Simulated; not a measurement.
# Bi: properties of a relaxed candidate, part 2 of 2

This session takes a relaxed cell of Bi and sets out to see whether it has a gap, which orbitals make up the states near it and how charge is shared, tighten the relaxation, test it by its phonons and get its elastic tensor.

DFT PBE, scalar-relativistic, plane waves, PAW. Earlier steps stand in the parts before.

**8. Elastic constants, atoms relaxed**

File input.yaml:

```yaml
crystal:
  lattice:
    - [3.4383800248, 0.0, 0.0]
    - [-1.7191900124, 2.9777244494, 0.0]
    - [0.0, 0.0, 6.6003764115]
  atoms:
    - { symbol: Bi, position: [0.0, 0.0, 0.2500635129] }
    - { symbol: Bi, position: [0.0, 0.0, 0.7499364871] }
basis:
  ecutwfc: 420
kpoints:
  mp_grid: { grid: [18, 18, 8] }
hamiltonian:
  xc: pbe
scf:
  occupations: { method: fermi_dirac, width: 0.15 }
output:
  forces: true
  stress: true
  eigenvalues: true
elastic:
  mode: relaxed_ion
  amplitude: 0.005
```

Run with:

```bash
$ dft run input.yaml --threads 1 --pin off --max-ram 2560MiB --backend cpu --events-out ev --progress --plain --runs-dir out
```

Output:

```text
Warning: RAYON_NUM_THREADS=1 ignored (pool sized by the plan → 1); use --threads N
band count auto-derived: 20 (N_el = 30.0; filled up to band 15; 19 by the electrons, moments and atoms)
Engine: dft, x86_64-unknown-linux-gnu
Pseudopotentials: kind: paw
Pseudopotential: Bi, paw, valence charge 15, recommended cutoff 420 eV (normal), Bi.paw
Functional definition: PBE
  parameter kappa = 0.804
  parameter beta = 0.06672455060314922
  exchange = pbe_x(kappa = kappa, mu = beta*pi^2/3)
  correlation = pbe_c(beta = beta)
Crystal: 2 atoms, lattice volume = 67.578 Å³
Basis set: ecut = 420 eV, 1319 PW (Γ), exchange–correlation on 48×48×90 points (8 copies of the dense FFT grid, shifted against one another)
Bands: 20, of which v1, the nominal top of the filled ones, is band 15 counted from 1 (14 counted from 0)
Symmetry: 24 space group operations
Space group: P6/mmm (ITA 191), of the structure as read, at distance tolerance 4.1e-5 Å
k-points: 185 of 2592
Non-local potential: Bi, projectors of the file, l = 0: 2, l = 1: 2, l = 2: 2, l = 3: 2
PAW form: soft (Blöchl's): semilocal exchange-correlation on the pseudo side does not see the compensation charge
PAW one-centre angular grid: Bi, 590 points (default); XC on 64 Gauss nodes
Initial density: superposition of atomic densities (neutral atoms: chi_scale 0, normalization atom), corrected by the library's trained network
Initial wavefunctions: pseudopotential atomic-orbital guess
Functional: x = pbe(κ = 0.804, μ = 0.2195149727645171), c = pbe(β = 0.06672455060314922)
SCF iter   1: F=—  HF=-24793.021495 eV  |F-HF|=—  |Δ(HF+E_count)|=         —  Δρ=1.77e-3  dr2=3.52e-3  ethr=1.77e-3  ⟨swp⟩=6.0  Hψ=17390  notcnv=0
preconditioner: auto → Kerker (q_TF=auto, 2.383 Å⁻¹)  [metal: Δε(μ)=0.024 eV  Ē_g=21.143 eV  σ=0.150 eV  W_gap=0.04  n_scr=22 (ndim 8)  ℏωp=24.7 eV  f_vac=0.000  D(μ)=1.11/eV (n_scr^D=2)]
SCF iter   2: F=—  HF=-24793.019810 eV  |F-HF|=—  |Δ(HF+E_count)|=   1.69e-3  Δρ=1.16e-3  dr2=1.60e-3  ethr=1.17e-5  ⟨swp⟩=2.3  Hψ=7119  notcnv=0
SCF iter   3: F=—  HF=-24793.019285 eV  |F-HF|=—  |Δ(HF+E_count)|=   5.25e-4  Δρ=4.19e-4  dr2=1.13e-4  ethr=5.32e-6  ⟨swp⟩=2.1  Hψ=4877  notcnv=0
SCF iter   4: F=—  HF=-24793.019242 eV  |F-HF|=—  |Δ(HF+E_count)|=   4.30e-5  Δρ=2.08e-4  dr2=1.98e-5  ethr=3.77e-7  ⟨swp⟩=2.7  Hψ=6577  notcnv=0
SCF iter   5: F=—  HF=-24793.019249 eV  |F-HF|=—  |Δ(HF+E_count)|=   7.28e-6  Δρ=9.51e-5  dr2=4.51e-6  ethr=6.59e-8  ⟨swp⟩=2.0  Hψ=6470  notcnv=0
SCF iter   6: F=—  HF=-24793.019261 eV  |F-HF|=—  |Δ(HF+E_count)|=   1.22e-5  Δρ=4.07e-5  dr2=8.88e-7  ethr=1.50e-8  ⟨swp⟩=3.0  Hψ=6841  notcnv=0
SCF iter   7: F=—  HF=-24793.019250 eV  |F-HF|=—  |Δ(HF+E_count)|=   1.16e-5  Δρ=1.15e-5  dr2=7.79e-8  ethr=2.96e-9  ⟨swp⟩=2.1  Hψ=6021  notcnv=0
SCF iter   8: F=—  HF=-24793.019250 eV  |F-HF|=—  |Δ(HF+E_count)|=   3.76e-8  Δρ=8.77e-7  dr2=5.09e-10  ethr=2.60e-10  ⟨swp⟩=2.0  Hψ=6464  notcnv=0
SCF iter   9: F=—  HF=-24793.019250 eV  |F-HF|=—  |Δ(HF+E_count)|=  6.91e-11  Δρ=1.08e-7  dr2=8.31e-12  ethr=1.70e-12  ⟨swp⟩=2.0  Hψ=6610  notcnv=0
SCF iter  10: F=-24793.019250 eV  HF=-24793.019250 eV  |F-HF|=7.28e-12  |Δ(HF+E_count)|=  7.28e-12  Δρ=8.78e-9  dr2=3.74e-14  ethr=1.00e-12  ⟨swp⟩=4.3  Hψ=17892  notcnv=0
SCF 1 converged in 10 iterations: F = -24793.019250 eV  dr2 = 3.74e-14
relax step   1: F+E_penalty+E_count = -24793.01924985 eV  Δ(F+E_penalty+E_count) = +0.000e0 eV  max|allowed force component| = 8.827e-4 eV/Å  Δτ_max = 0.0000 Å  (10 SCF iters, accepted)
Initial density: handed on by an earlier stage of this run
Initial wavefunctions: pseudopotential atomic-orbital guess (no wavefunctions were taken with the density)
iter 1 solved again at ethr=5.91e-6 eV; its pass at ethr=3.10e-3 eV (dr2=1.77e-3 eV) is discarded
SCF iter   1: F=—  HF=-24793.019691 eV  |F-HF|=—  |Δ(HF+E_count)|=         —  Δρ=8.99e-4  dr2=1.76e-3  ethr=5.91e-6  ⟨swp⟩=2.3  Hψ=25006  notcnv=0
preconditioner: auto → Kerker (q_TF=auto, 2.383 Å⁻¹)  [metal: Δε(μ)=0.067 eV  Ē_g=21.136 eV  σ=0.150 eV  W_gap=0.11  n_scr=22 (ndim 8)  ℏωp=24.7 eV  f_vac=0.000  D(μ)=1.12/eV (n_scr^D=2)]
SCF iter   2: F=—  HF=-24793.019401 eV  |F-HF|=—  |Δ(HF+E_count)|=   2.90e-4  Δρ=3.94e-4  dr2=6.02e-4  ethr=5.87e-6  ⟨swp⟩=1.0  Hψ=3825  notcnv=0
SCF iter   3: F=—  HF=-24793.019275 eV  |F-HF|=—  |Δ(HF+E_count)|=   1.25e-4  Δρ=1.06e-4  dr2=6.35e-5  ethr=2.01e-6  ⟨swp⟩=2.8  Hψ=6039  notcnv=0
SCF iter   4: F=—  HF=-24793.019266 eV  |F-HF|=—  |Δ(HF+E_count)|=   9.46e-6  Δρ=4.38e-5  dr2=3.56e-6  ethr=2.12e-7  ⟨swp⟩=1.9  Hψ=4086  notcnv=0
SCF iter   5: F=—  HF=-24793.019259 eV  |F-HF|=—  |Δ(HF+E_count)|=   7.17e-6  Δρ=2.11e-5  dr2=3.33e-7  ethr=1.19e-8  ⟨swp⟩=2.1  Hψ=6166  notcnv=0
SCF iter   6: F=—  HF=-24793.019250 eV  |F-HF|=—  |Δ(HF+E_count)|=   8.50e-6  Δρ=2.96e-6  dr2=7.35e-9  ethr=1.11e-9  ⟨swp⟩=3.0  Hψ=6804  notcnv=0
SCF iter   7: F=—  HF=-24793.019250 eV  |F-HF|=—  |Δ(HF+E_count)|=   7.19e-9  Δρ=1.45e-6  dr2=1.28e-9  ethr=2.45e-11  ⟨swp⟩=3.0  Hψ=6878  notcnv=0
SCF iter   8: F=—  HF=-24793.019250 eV  |F-HF|=—  |Δ(HF+E_count)|=  2.40e-10  Δρ=1.91e-7  dr2=1.86e-11  ethr=4.28e-12  ⟨swp⟩=2.0  Hψ=6313  notcnv=0
SCF iter   9: F=—  HF=-24793.019250 eV  |F-HF|=—  |Δ(HF+E_count)|=  5.09e-11  Δρ=3.25e-8  dr2=7.06e-13  ethr=6.20e-14 (applied; sched 1.00e-12)  ⟨swp⟩=3.0  Hψ=6967  notcnv=0
SCF iter  10: F=-24793.019250 eV  HF=-24793.019250 eV  |F-HF|=0.00e0  |Δ(HF+E_count)|=    0.00e0  Δρ=6.29e-9  dr2=2.09e-14  ethr=1.00e-12  ⟨swp⟩=5.0  Hψ=13478  notcnv=0
SCF 2 converged in 10 iterations: F = -24793.019250 eV  dr2 = 2.09e-14
relax step   2: F+E_penalty+E_count = -24793.01925012 eV  Δ(F+E_penalty+E_count) = -2.722e-7 eV  max|allowed force component| = 4.539e-4 eV/Å  Δτ_max = 0.0002 Å  (10 SCF iters, accepted)
Initial wavefunctions: those handed on with the density
iter 1 solved again at ethr=1.18e-10 eV; its pass at ethr=3.10e-3 eV (dr2=3.53e-8 eV) is discarded
SCF iter   1: F=—  HF=-24793.019247 eV  |F-HF|=—  |Δ(HF+E_count)|=         —  Δρ=7.79e-6  dr2=3.71e-8  ethr=1.18e-10  ⟨swp⟩=2.7  Hψ=18075  notcnv=0
preconditioner: auto → Kerker (q_TF=auto, 2.383 Å⁻¹)  [metal: Δε(μ)=0.071 eV  Ē_g=21.136 eV  σ=0.150 eV  W_gap=0.12  n_scr=22 (ndim 8)  ℏωp=24.7 eV  f_vac=0.000  D(μ)=1.12/eV (n_scr^D=2)]
SCF iter   2: F=—  HF=-24793.019250 eV  |F-HF|=—  |Δ(HF+E_count)|=   3.63e-6  Δρ=5.30e-6  dr2=2.20e-8  ethr=1.18e-10  ⟨swp⟩=2.4  Hψ=5849  notcnv=0
SCF iter   3: F=—  HF=-24793.019250 eV  |F-HF|=—  |Δ(HF+E_count)|=  6.55e-11  Δρ=1.11e-6  dr2=2.98e-9  ethr=7.34e-11  ⟨swp⟩=1.8  Hψ=4561  notcnv=0
SCF iter   4: F=—  HF=-24793.019250 eV  |F-HF|=—  |Δ(HF+E_count)|=  3.24e-10  Δρ=6.11e-7  dr2=3.53e-10  ethr=9.92e-12  ⟨swp⟩=3.0  Hψ=6403  notcnv=0
SCF iter   5: F=—  HF=-24793.019250 eV  |F-HF|=—  |Δ(HF+E_count)|=  5.46e-11  Δρ=1.73e-7  dr2=3.65e-11  ethr=1.18e-12  ⟨swp⟩=1.8  Hψ=4021  notcnv=0
SCF iter   6: F=—  HF=-24793.019250 eV  |F-HF|=—  |Δ(HF+E_count)|=  1.09e-11  Δρ=3.35e-8  dr2=9.74e-13  ethr=1.22e-13 (applied; sched 1.00e-12)  ⟨swp⟩=2.0  Hψ=4196  notcnv=0
SCF iter   7: F=-24793.019250 eV  HF=-24793.019250 eV  |F-HF|=3.64e-12  |Δ(HF+E_count)|=  7.28e-12  Δρ=6.87e-9  dr2=2.28e-14  ethr=1.00e-12  ⟨swp⟩=3.1  Hψ=14661  notcnv=0
SCF 3 converged in 7 iterations: F = -24793.019250 eV  dr2 = 2.28e-14
relax step   3: F+E_penalty+E_count = -24793.01925022 eV  Δ(F+E_penalty+E_count) = -9.770e-8 eV  max|allowed force component| = 1.582e-5 eV/Å  Δτ_max = 0.0002 Å  (7 SCF iters, accepted)
[... 29 lines left out ...]
relax step   1: F+E_penalty+E_count = -24793.01734823 eV  Δ(F+E_penalty+E_count) = +0.000e0 eV  max|allowed force component| = 1.666e-5 eV/Å  Δτ_max = 0.0000 Å  (11 SCF iters, accepted)
[... 26 lines left out ...]
relax step   1: F+E_penalty+E_count = -24793.01878463 eV  Δ(F+E_penalty+E_count) = +0.000e0 eV  max|allowed force component| = 1.625e-5 eV/Å  Δτ_max = 0.0000 Å  (11 SCF iters, accepted)
iter 1 solved again at ethr=1.00e-12 eV; its pass at ethr=3.10e-3 eV (dr2=4.61e-11 eV) is discarded
SCF iter   1: F=—  HF=-24793.018782 eV  |F-HF|=—  |Δ(HF+E_count)|=         —  Δρ=5.45e-7  dr2=5.95e-11  ethr=1.00e-12  ⟨swp⟩=3.0  Hψ=50311  notcnv=0
preconditioner: auto → Kerker (q_TF=auto, 2.385 Å⁻¹)  [metal: Δε(μ)=0.013 eV  Ē_g=21.154 eV  σ=0.150 eV  W_gap=0.02  n_scr=22 (ndim 8)  ℏωp=24.8 eV  f_vac=0.000  D(μ)=1.11/eV (n_scr^D=2)]
SCF iter   2: F=—  HF=-24793.018785 eV  |F-HF|=—  |Δ(HF+E_count)|=   2.39e-6  Δρ=2.34e-7  dr2=1.16e-11  ethr=1.98e-13 (applied; sched 1.00e-12)  ⟨swp⟩=3.2  Hψ=22645  notcnv=0
SCF iter   3: F=—  HF=-24793.018785 eV  |F-HF|=—  |Δ(HF+E_count)|=  7.28e-12  Δρ=1.63e-7  dr2=5.24e-12  ethr=3.87e-14 (applied; sched 1.00e-12)  ⟨swp⟩=1.0  Hψ=9100  notcnv=0
SCF iter   4: F=—  HF=-24793.018785 eV  |F-HF|=—  |Δ(HF+E_count)|=  1.46e-11  Δρ=8.16e-8  dr2=1.31e-12  ethr=1.75e-14 (applied; sched 1.00e-12)  ⟨swp⟩=1.9  Hψ=9952  notcnv=0
SCF iter   5: F=—  HF=-24793.018785 eV  |F-HF|=—  |Δ(HF+E_count)|=  7.28e-12  Δρ=6.02e-8  dr2=7.36e-13  ethr=4.38e-15 (applied; sched 1.00e-12)  ⟨swp⟩=1.0  Hψ=9100  notcnv=0
SCF iter   6: F=—  HF=-24793.018785 eV  |F-HF|=—  |Δ(HF+E_count)|=  3.64e-12  Δρ=4.35e-8  dr2=3.79e-13  ethr=2.45e-15 (applied; sched 1.00e-12)  ⟨swp⟩=1.0  Hψ=9100  notcnv=0
SCF iter   7: F=—  HF=-24793.018785 eV  |F-HF|=—  |Δ(HF+E_count)|=  7.28e-12  Δρ=3.20e-8  dr2=2.05e-13  ethr=1.26e-15 (applied; sched 1.00e-12)  ⟨swp⟩=1.0  Hψ=9100  notcnv=0
SCF iter   8: F=—  HF=-24793.018785 eV  |F-HF|=—  |Δ(HF+E_count)|=  3.64e-12  Δρ=2.49e-8  dr2=1.25e-13  ethr=6.85e-16 (applied; sched 1.00e-12)  ⟨swp⟩=1.0  Hψ=9100  notcnv=0
SCF iter   9: F=-24793.018785 eV  HF=-24793.018785 eV  |F-HF|=0.00e0  |Δ(HF+E_count)|=  3.64e-12  Δρ=1.47e-8  dr2=4.39e-14  ethr=1.00e-12  ⟨swp⟩=3.9  Hψ=25343  notcnv=0
SCF 8 converged in 9 iterations: F = -24793.018785 eV  dr2 = 4.39e-14
Crystal: 2 atoms, lattice volume = 67.916 Å³
iter 1 solved again at ethr=9.99e-5 eV; its pass at ethr=3.10e-3 eV (dr2=3.00e-2 eV) is discarded
SCF iter   1: F=—  HF=-24793.032894 eV  |F-HF|=—  |Δ(HF+E_count)|=         —  Δρ=7.12e-3  dr2=2.88e-2  ethr=9.99e-5  ⟨swp⟩=1.0  Hψ=55048  notcnv=0
preconditioner: auto → Kerker (q_TF=auto, 2.381 Å⁻¹)  [metal: Δε(μ)=0.011 eV  Ē_g=21.247 eV  σ=0.150 eV  W_gap=0.02  n_scr=22 (ndim 8)  ℏωp=24.7 eV  f_vac=0.000  D(μ)=1.13/eV (n_scr^D=2)]
SCF iter   2: F=—  HF=-24793.022442 eV  |F-HF|=—  |Δ(HF+E_count)|=   1.05e-2  Δρ=3.44e-3  dr2=7.94e-3  ethr=9.60e-5  ⟨swp⟩=2.0  Hψ=15437  notcnv=0
SCF iter   3: F=—  HF=-24793.018905 eV  |F-HF|=—  |Δ(HF+E_count)|=   3.54e-3  Δρ=5.48e-4  dr2=3.24e-4  ethr=2.65e-5  ⟨swp⟩=2.3  Hψ=15666  notcnv=0
SCF iter   4: F=—  HF=-24793.018803 eV  |F-HF|=—  |Δ(HF+E_count)|=   1.02e-4  Δρ=1.33e-4  dr2=1.53e-5  ethr=1.08e-6  ⟨swp⟩=2.7  Hψ=14681  notcnv=0
SCF iter   5: F=—  HF=-24793.018803 eV  |F-HF|=—  |Δ(HF+E_count)|=   1.16e-7  Δρ=3.12e-5  dr2=6.47e-7  ethr=5.09e-8  ⟨swp⟩=2.3  Hψ=12489  notcnv=0
SCF iter   6: F=—  HF=-24793.018803 eV  |F-HF|=—  |Δ(HF+E_count)|=   3.79e-8  Δρ=6.56e-6  dr2=3.38e-8  ethr=2.16e-9  ⟨swp⟩=2.8  Hψ=16178  notcnv=0
SCF iter   7: F=—  HF=-24793.018803 eV  |F-HF|=—  |Δ(HF+E_count)|=   2.22e-8  Δρ=1.74e-6  dr2=2.60e-9  ethr=1.13e-10  ⟨swp⟩=2.3  Hψ=14025  notcnv=0
SCF iter   8: F=—  HF=-24793.018803 eV  |F-HF|=—  |Δ(HF+E_count)|=   1.26e-9  Δρ=3.01e-7  dr2=8.10e-11  ethr=8.67e-12  ⟨swp⟩=2.0  Hψ=11367  notcnv=0
SCF iter   9: F=—  HF=-24793.018803 eV  |F-HF|=—  |Δ(HF+E_count)|=  1.09e-11  Δρ=6.17e-8  dr2=3.33e-12  ethr=2.70e-13 (applied; sched 1.00e-12)  ⟨swp⟩=2.0  Hψ=11593  notcnv=0
SCF iter  10: F=—  HF=-24793.018803 eV  |F-HF|=—  |Δ(HF+E_count)|=  3.64e-12  Δρ=1.63e-8  dr2=2.21e-13  ethr=1.11e-14 (applied; sched 1.00e-12)  ⟨swp⟩=2.8  Hψ=16103  notcnv=0
SCF iter  11: F=-24793.018803 eV  HF=-24793.018803 eV  |F-HF|=3.64e-12  |Δ(HF+E_count)|=  7.28e-12  Δρ=6.04e-9  dr2=3.12e-14  ethr=1.00e-12  ⟨swp⟩=4.5  Hψ=29369  notcnv=0
SCF 9 converged in 11 iterations: F = -24793.018803 eV  dr2 = 3.12e-14
relax step   1: F+E_penalty+E_count = -24793.01880300 eV  Δ(F+E_penalty+E_count) = +0.000e0 eV  max|allowed force component| = 1.543e-5 eV/Å  Δτ_max = 0.0000 Å  (11 SCF iters, accepted)
iter 1 solved again at ethr=1.00e-12 eV; its pass at ethr=3.10e-3 eV (dr2=4.67e-11 eV) is discarded
SCF iter   1: F=—  HF=-24793.018798 eV  |F-HF|=—  |Δ(HF+E_count)|=         —  Δρ=5.43e-7  dr2=5.98e-11  ethr=1.00e-12  ⟨swp⟩=3.0  Hψ=50509  notcnv=0
preconditioner: auto → Kerker (q_TF=auto, 2.381 Å⁻¹)  [metal: Δε(μ)=0.015 eV  Ē_g=21.120 eV  σ=0.150 eV  W_gap=0.02  n_scr=22 (ndim 8)  ℏωp=24.7 eV  f_vac=0.000  D(μ)=1.13/eV (n_scr^D=2)]
SCF iter   2: F=—  HF=-24793.018803 eV  |F-HF|=—  |Δ(HF+E_count)|=   4.92e-6  Δρ=2.34e-7  dr2=1.16e-11  ethr=1.99e-13 (applied; sched 1.00e-12)  ⟨swp⟩=3.2  Hψ=22717  notcnv=0
SCF iter   3: F=—  HF=-24793.018803 eV  |F-HF|=—  |Δ(HF+E_count)|=  7.28e-12  Δρ=1.62e-7  dr2=5.26e-12  ethr=3.88e-14 (applied; sched 1.00e-12)  ⟨swp⟩=1.0  Hψ=9100  notcnv=0
SCF iter   4: F=—  HF=-24793.018803 eV  |F-HF|=—  |Δ(HF+E_count)|=  7.28e-12  Δρ=8.13e-8  dr2=1.32e-12  ethr=1.75e-14 (applied; sched 1.00e-12)  ⟨swp⟩=1.9  Hψ=9929  notcnv=0
SCF iter   5: F=—  HF=-24793.018803 eV  |F-HF|=—  |Δ(HF+E_count)|=  7.28e-12  Δρ=5.98e-8  dr2=7.34e-13  ethr=4.40e-15 (applied; sched 1.00e-12)  ⟨swp⟩=1.0  Hψ=9100  notcnv=0
SCF iter   6: F=—  HF=-24793.018803 eV  |F-HF|=—  |Δ(HF+E_count)|=  1.46e-11  Δρ=4.23e-8  dr2=3.64e-13  ethr=2.45e-15 (applied; sched 1.00e-12)  ⟨swp⟩=1.0  Hψ=9100  notcnv=0
SCF iter   7: F=—  HF=-24793.018803 eV  |F-HF|=—  |Δ(HF+E_count)|=  3.64e-12  Δρ=3.11e-8  dr2=1.97e-13  ethr=1.21e-15 (applied; sched 1.00e-12)  ⟨swp⟩=1.0  Hψ=9100  notcnv=0
SCF iter   8: F=—  HF=-24793.018803 eV  |F-HF|=—  |Δ(HF+E_count)|=  7.28e-12  Δρ=2.43e-8  dr2=1.20e-13  ethr=6.56e-16 (applied; sched 1.00e-12)  ⟨swp⟩=1.0  Hψ=9100  notcnv=0
SCF iter   9: F=-24793.018803 eV  HF=-24793.018803 eV  |F-HF|=1.46e-11  |Δ(HF+E_count)|=  3.64e-12  Δρ=1.39e-8  dr2=3.95e-14  ethr=1.00e-12  ⟨swp⟩=3.9  Hψ=25357  notcnv=0
SCF 10 converged in 9 iterations: F = -24793.018803 eV  dr2 = 3.95e-14
Crystal: 2 atoms, lattice volume = 68.254 Å³
Basis set: ecut = 420 eV, 1323 PW (Γ), exchange–correlation on 48×48×90 points (8 copies of the dense FFT grid, shifted against one another)
iter 1 solved again at ethr=3.86e-4 eV; its pass at ethr=3.10e-3 eV (dr2=1.16e-1 eV) is discarded
SCF iter   1: F=—  HF=-24793.073868 eV  |F-HF|=—  |Δ(HF+E_count)|=         —  Δρ=1.42e-2  dr2=1.15e-1  ethr=3.86e-4  ⟨swp⟩=1.0  Hψ=55142  notcnv=0
preconditioner: auto → Kerker (q_TF=auto, 2.379 Å⁻¹)  [metal: Δε(μ)=0.012 eV  Ē_g=21.358 eV  σ=0.150 eV  W_gap=0.02  n_scr=22 (ndim 8)  ℏωp=24.6 eV  f_vac=0.000  D(μ)=1.14/eV (n_scr^D=2)]
SCF iter   2: F=—  HF=-24793.032032 eV  |F-HF|=—  |Δ(HF+E_count)|=   4.18e-2  Δρ=6.84e-3  dr2=3.18e-2  ethr=3.83e-4  ⟨swp⟩=2.0  Hψ=15206  notcnv=0
SCF iter   3: F=—  HF=-24793.017900 eV  |F-HF|=—  |Δ(HF+E_count)|=   1.41e-2  Δρ=1.08e-3  dr2=1.28e-3  ethr=1.06e-4  ⟨swp⟩=2.3  Hψ=15653  notcnv=0
SCF iter   4: F=—  HF=-24793.017496 eV  |F-HF|=—  |Δ(HF+E_count)|=   4.04e-4  Δρ=2.64e-4  dr2=6.22e-5  ethr=4.28e-6  ⟨swp⟩=2.7  Hψ=14547  notcnv=0
SCF iter   5: F=—  HF=-24793.017502 eV  |F-HF|=—  |Δ(HF+E_count)|=   6.18e-6  Δρ=6.16e-5  dr2=2.44e-6  ethr=2.07e-7  ⟨swp⟩=2.3  Hψ=12574  notcnv=0
SCF iter   6: F=—  HF=-24793.017504 eV  |F-HF|=—  |Δ(HF+E_count)|=   2.15e-6  Δρ=1.30e-5  dr2=1.37e-7  ethr=8.12e-9  ⟨swp⟩=2.6  Hψ=15083  notcnv=0
SCF iter   7: F=—  HF=-24793.017505 eV  |F-HF|=—  |Δ(HF+E_count)|=   9.54e-8  Δρ=3.49e-6  dr2=1.05e-8  ethr=4.55e-10  ⟨swp⟩=2.3  Hψ=13697  notcnv=0
SCF iter   8: F=—  HF=-24793.017505 eV  |F-HF|=—  |Δ(HF+E_count)|=   5.60e-9  Δρ=6.18e-7  dr2=3.26e-10  ethr=3.50e-11  ⟨swp⟩=2.0  Hψ=11444  notcnv=0
SCF iter   9: F=—  HF=-24793.017505 eV  |F-HF|=—  |Δ(HF+E_count)|=  8.73e-11  Δρ=1.17e-7  dr2=1.25e-11  ethr=1.09e-12  ⟨swp⟩=2.0  Hψ=11518  notcnv=0
Step cancelled. What follows is not a result of the run: it is the report of the last solve that finished, which converged after 9 SCF iterations.
Free energy (F): -24793.018803 eV
Harris-Foulkes:  -24793.018803 eV  (|F-HF|=1.46e-11)
Internal energy: -24792.933470 eV  (E = F + TS)
E sigma→0 (E₀):  -24792.976136 eV
Entropy (-TS):   -0.085333 eV (-42.667 meV/atom)
Fermi energy:    10.336032 eV
--- Per-component energies (eV) ---
  E_band       = -203.151707
  E_kinetic    = 603.399808
  E_local      = -2986.362342  (includes V_loc(G=0)·N_el)
  E_nonlocal   = 1119.450030
  E_hartree    = 960.123382
  E_xc         = -302.267529
  E_vxc        = -288.044932  (∫ρ·V_xc dr)
  E_paw        = -21326.021923  (= ΣΔE_a)
  E_vpaw       = -571.840169  (= ΣTr[D̂ρ^β])
  E_aug_tail   = -0.000867  (compensation charges beyond the density's cutoff)
  E_ewald      = -2861.254030
  E_smearing   = -0.085333  (= −TS)
  E_closure    = 0.000000  (closes the sum)
  Σ components = -24793.018803   (vs F -24793.018803, Δ=0.00e0)
--- Forces (eV/Å), atoms counted from 1 ---
  atom   1  Bi     0.00000000     0.00000000    -0.00001541
  atom   2  Bi     0.00000000     0.00000000     0.00001541
  max |Σ_I F_I| component: 0.00e0 eV/Å
--- Stress (GPa, compression-positive) ---
       -0.418704       0.000000       0.000000
        0.000000      -0.252869       0.000000
        0.000000       0.000000      -0.051152
  P = ⅓ Tr σ = -0.2409 GPa (-2.409 kbar)
End of that report.
Error: SIGTERM received: cancelled by the caller after 9 completed SCF iterations
```

Wall time 7.7 min (1 thread of Intel Xeon at 2.50GHz (Skylake/Cascade Lake), shared host).

It was stopped at the time limit.

**9. Results**

This closing draws on all 2 parts.

| quantity | value |
| --- | --- |
| gap | none (metal) |
| states at the Fermi level | 1.21 per eV per cell |
| Bader charges | Bi +0.00 e |
| optical modes at Γ | 16 to 52 cm⁻¹ |

What this shows: There is no gap at this level. Of the projected weight within 0.25 eV of the Fermi level, the largest part is Bi 6p (95 %). All optical modes at Γ are real, so no distortion that keeps the cell lowers the energy to second order; that says nothing of other wave vectors. These runs have no spin-orbit coupling; with Bi it would split and shift bands. For a metal these values are sensitive to the k mesh.
